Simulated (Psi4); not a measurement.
# H2Te2 at U-revPBE0/3-21G

Aim: the vertical ionisation energy of H2Te2 at U-revPBE0/3-21G, from 2 runs. The job is set up through a Python script.

Program for the calculation: Psi4 1.11.

## (1) The system as given

The species is H2Te2 (4 atoms), typed as a singlet with charge 0. The shape comes from GFN2-xTB, which is rough for such elements, and wasn't checked as a minimum.

Bond lengths: Te1–Te2 2.688 Å, Te1–H3 1.648 Å, Te2–H4 1.650 Å. Angles: Te1–Te2–H4 94.5°, Te2–Te1–H3 94.1°.

## (2) The polarisability at U-revPBE0/3-21G

job.py

```python
import psi4

psi4.set_memory('1600 MB')
psi4.set_num_threads(1)
psi4.core.set_output_file('h2te2.out', False)

molecule = psi4.geometry("""
0 1
Te
Te 1 2.688057
H 1 1.64803 2 94.08431
H 2 1.649507 1 94.5238 3 -94.88379
no_reorient
no_com
""")

options = {'basis': '3-21G', 'reference': 'uks', 'scf_type': 'pk'}
psi4.set_options(options)

e, wfn = psi4.properties("revpbe0", properties=['dipole_polarizabilities'], molecule=molecule, return_wfn=True)
print('E =', round(e, 9))
```

Run with:

```console
$ python job.py
```

h2te2.out:

```text
=> Loading Basis Set <=

    Name: 3-21G
    Role: ORBITAL
    Keyword: BASIS

         ---------------------------------------------------------
                                   SCF
                              UKS Reference
                        1 Threads,   1525 MiB Core
         ---------------------------------------------------------

  ==> Geometry <==

    Molecular point group: c1
    Full point group: C1

    Geometry (in Angstrom), charge = 0, multiplicity = 1:

[... 140 lines left out ...]
   @UKS iter   1: -13172.18013125075231   -5.44501e+00   9.69750e-03 DIIS/ADIIS
[... 3 lines left out ...]
   @UKS iter   5: -13172.40991500689961   -3.06090e-05   5.21217e-06 DIIS
[... 11 lines left out ...]
   @Spin Contamination Metric:  -3.552713679E-14
[... 3 lines left out ...]
   @S   Observed:                0.000000000E+00
[... 50 lines left out ...]
    One-Electron Energy =              -19298.3340593423272367
[... 3 lines left out ...]
    VV10 Nonlocal Energy =                  0.0000000000000000
[... 26 lines left out ...]
 Dipole Z            :         -0.0181086            0.0142321           -0.0038765
[... 4 lines left out ...]
         ---------------------------------------------------------
                       CPSCF Linear Response Solver
         ---------------------------------------------------------

   ==> Requested Responses <==

    Dipole polarizabilities

   ==> Coupled-Perturbed UKS Solver <==

    Maxiter             =         100
    Convergence         =   1.000E-06
    Number of equations =           6
   -----------------------------------------------------
     Iter   Residual RMS      Max RMS  Remain  Time [s]
   -----------------------------------------------------
    Guess      2.571e+00    2.857e+00       3         1
        1      7.963e-01    1.034e+00       3         2
        2      1.751e-01    2.317e-01       3         3
[... 6 lines of this table left out ...]
        9      6.405e-07    8.519e-07       0        17
   -----------------------------------------------------

    Solver has converged.

   ==> Response Properties <==

    => Dipole polarizabilities <=

              X          Y          Z
    ----- ---------- ---------- ----------
      X     36.77249   -1.25424    2.85875
      Y     -1.25424   36.95923   -3.00546
      Z      2.85875   -3.00546   92.00974

	total time  =         22 seconds =       0.37 minutes
```

Standard output:

```text
E = -13172.409915142
```

Run time: 24 s. Hardware: 1 thread of Intel Xeon Platinum 8259CL at 2.50GHz (Skylake/Cascade Lake), shared host; peak memory 0.34 GiB.

## (3) The doublet cation at the same level

job.py

```python
import psi4

psi4.set_memory('1600 MB')
psi4.set_num_threads(1)
psi4.set_output_file('run.log', False)

mol = psi4.geometry("""
1 2
Te     0.003560     1.086660    -0.971210
Te    -0.209560    -1.434890    -0.064560
H     -0.966790     1.715950     0.202850
H      1.172790    -1.367720     0.832920
no_reorient
no_com
""")

psi4.set_options({
    'basis': '3-21G',
    'reference': 'uks',
    'scf_type': 'pk',
})

e, wfn = psi4.properties("revpbe0", properties=['dipole_polarizabilities'], return_wfn=True)
print(f'total energy {e:.8f} hartree = {e * 27.211386:.5f} eV')
for k, v in sorted(psi4.core.scalar_variables().items()):
    print(f'{k:45s} {v:18.10f}')
```

Run with:

```console
$ python job.py
```

run.log:

```text
h
    h
    h

    -----------------------------------------------------------------------

    Memory:     1.5 GiB
    Threads:    1
                ecpint, einsums, f̶o̶r̶t̶e̶, gauxc, gcp, g̶d̶m̶a̶, geometric, g̶p̶u̶_̶d̶f̶c̶c̶,
                i̶n̶t̶e̶g̶r̶a̶t̶o̶r̶x̶x̶, i̶p̶i̶, libefp, m̶d̶i̶, m̶p̶2̶d̶, m̶r̶c̶c̶, ooo,
                o̶p̶e̶n̶f̶e̶r̶m̶i̶o̶n̶p̶s̶i̶4̶, pcmsolver, p̶s̶i̶4̶f̶o̶c̶k̶c̶i̶, p̶s̶i̶x̶a̶s̶,
                p̶y̶e̶i̶n̶s̶u̶m̶s̶, r̶e̶s̶p̶, s̶i̶m̶i̶n̶t̶, s̶n̶s̶m̶p̶2̶,
                v̶2̶r̶d̶m̶_̶c̶a̶s̶s̶c̶f̶

   => Loading Basis Set <=

    Name: 3-21G
    Role: ORBITAL
    Keyword: BASIS

         ---------------------------------------------------------
                                   SCF
                              UKS Reference
                        1 Threads,   1525 MiB Core
         ---------------------------------------------------------

[... 96 lines left out ...]
    Weights Tolerance      =       1.00E-15
[... 51 lines left out ...]
   @UKS iter   2: -13172.04714375699768   -9.33370e-02   3.30249e-03 ADIIS/DIIS
[... 3 lines left out ...]
   @UKS iter   6: -13172.08970525364566   -2.56297e-04   3.57278e-06 DIIS
[... 11 lines left out ...]
   @Spin Contamination Metric:   1.529500233E-03
[... 3 lines left out ...]
   @S   Observed:                5.000000000E-01
[... 51 lines left out ...]
    One-Electron Energy =              -19273.0734833829847048
[... 3 lines left out ...]
    VV10 Nonlocal Energy =                  0.0000000000000000
[... 26 lines left out ...]
 Dipole Z            :         99.2420961          -99.8234031           -0.5813069
[... 4 lines left out ...]
         ---------------------------------------------------------
                       CPSCF Linear Response Solver
         ---------------------------------------------------------

   ==> Requested Responses <==

    Dipole polarizabilities

   ==> Coupled-Perturbed UKS Solver <==

    Maxiter             =         100
    Convergence         =   1.000E-06
    Number of equations =           6
   -----------------------------------------------------
     Iter   Residual RMS      Max RMS  Remain  Time [s]
   -----------------------------------------------------
    Guess      3.546e+00    4.824e+00       3         2
        1      1.363e+00    1.483e+00       3         3
        2      4.456e-01    4.691e-01       3         4
[... 11 lines of this table left out ...]
       14      4.675e-07    6.159e-07       0        18
   -----------------------------------------------------

    Solver has converged.

   ==> Response Properties <==

    => Dipole polarizabilities <=

              X          Y          Z
    ----- ---------- ---------- ----------
      X     37.49985    9.20894   -3.75358
      Y      9.20894  186.02814  -53.88297
      Z     -3.75358  -53.88297   53.85062

	total time  =         25 seconds =       0.42 minutes
```

Standard output:

```text
total energy -13172.08970547 hartree = -358430.81740 eV
CURRENT ENERGY                                 -13172.0897054674
CURRENT REFERENCE ENERGY                       -13172.0897054674
DD SOLVATION ENERGY                                 0.0000000000
DFT FUNCTIONAL TOTAL ENERGY                    -13172.0897054674
DFT TOTAL ENERGY                               -13172.0897054674
DFT VV10 ENERGY                                     0.0000000000
DFT XC ENERGY                                    -257.9700974090
DIPOLE POLARIZABILITY XX                           37.4998545841
DIPOLE POLARIZABILITY XY                            9.2089375693
DIPOLE POLARIZABILITY XZ                           -3.7535783611
DIPOLE POLARIZABILITY YX                            9.2089387479
DIPOLE POLARIZABILITY YY                          186.0281378728
DIPOLE POLARIZABILITY YZ                          -53.8829748557
DIPOLE POLARIZABILITY ZX                           -3.7535772650
DIPOLE POLARIZABILITY ZY                          -53.8829724599
DIPOLE POLARIZABILITY ZZ                           53.8506242427
GRID ELECTRONS ALPHA                               52.9999920441
GRID ELECTRONS BETA                                51.9999918219
GRID ELECTRONS TOTAL                              104.9999838661
NUCLEAR REPULSION ENERGY                          582.7303474978
ONE-ELECTRON ENERGY                            -19273.0734833830
PCM POLARIZATION ENERGY                             0.0000000000
PE ENERGY                                           0.0000000000
SCF ITERATION ENERGY                           -13172.0897054674
SCF ITERATIONS                                      8.0000000000
SCF TOTAL ENERGY                               -13172.0897054674
TWO-ELECTRON ENERGY                              5776.2235278268
XC GRID RADIAL POINTS                              75.0000000000
XC GRID SPHERICAL POINTS                          302.0000000000
XC GRID TOTAL POINTS                            84257.0000000000
```

Wall time 27 s (1 thread of Intel Xeon Platinum 8259CL at 2.50GHz (Skylake/Cascade Lake), shared host); peak memory 0.34 GiB.

## (4) Outcome

Level: U-revPBE0/3-21G.

```
                                          quantity            value
                       singlet H2Te2: total energy  -13172.40992 Eh
                      singlet H2Te2: dipole moment           0.97 D
                        singlet H2Te2: HOMO energy         -6.64 eV
                        singlet H2Te2: LUMO energy         -2.00 eV
                      singlet H2Te2: HOMO–LUMO gap          4.63 eV
         singlet H2Te2: mean static polarisability       55.2 bohr³
                      doublet cation: total energy  -13172.08971 Eh
doublet cation: HOMO energy (highest over α and β)        -12.17 eV
 doublet cation: LUMO energy (lowest over α and β)        -10.78 eV
                              doublet cation: ⟨S²⟩            0.752
        doublet cation: mean static polarisability       92.5 bohr³
vertical ionisation energy (to the doublet cation)         8.713 eV
```

In words: The vertical ionisation energy comes to 8.71 eV (201 kcal/mol). −ε(HOMO) before ionisation, 6.64 eV, is 2.08 eV below this ionisation energy. Relativity is left out although the molecule holds a heavy atom.
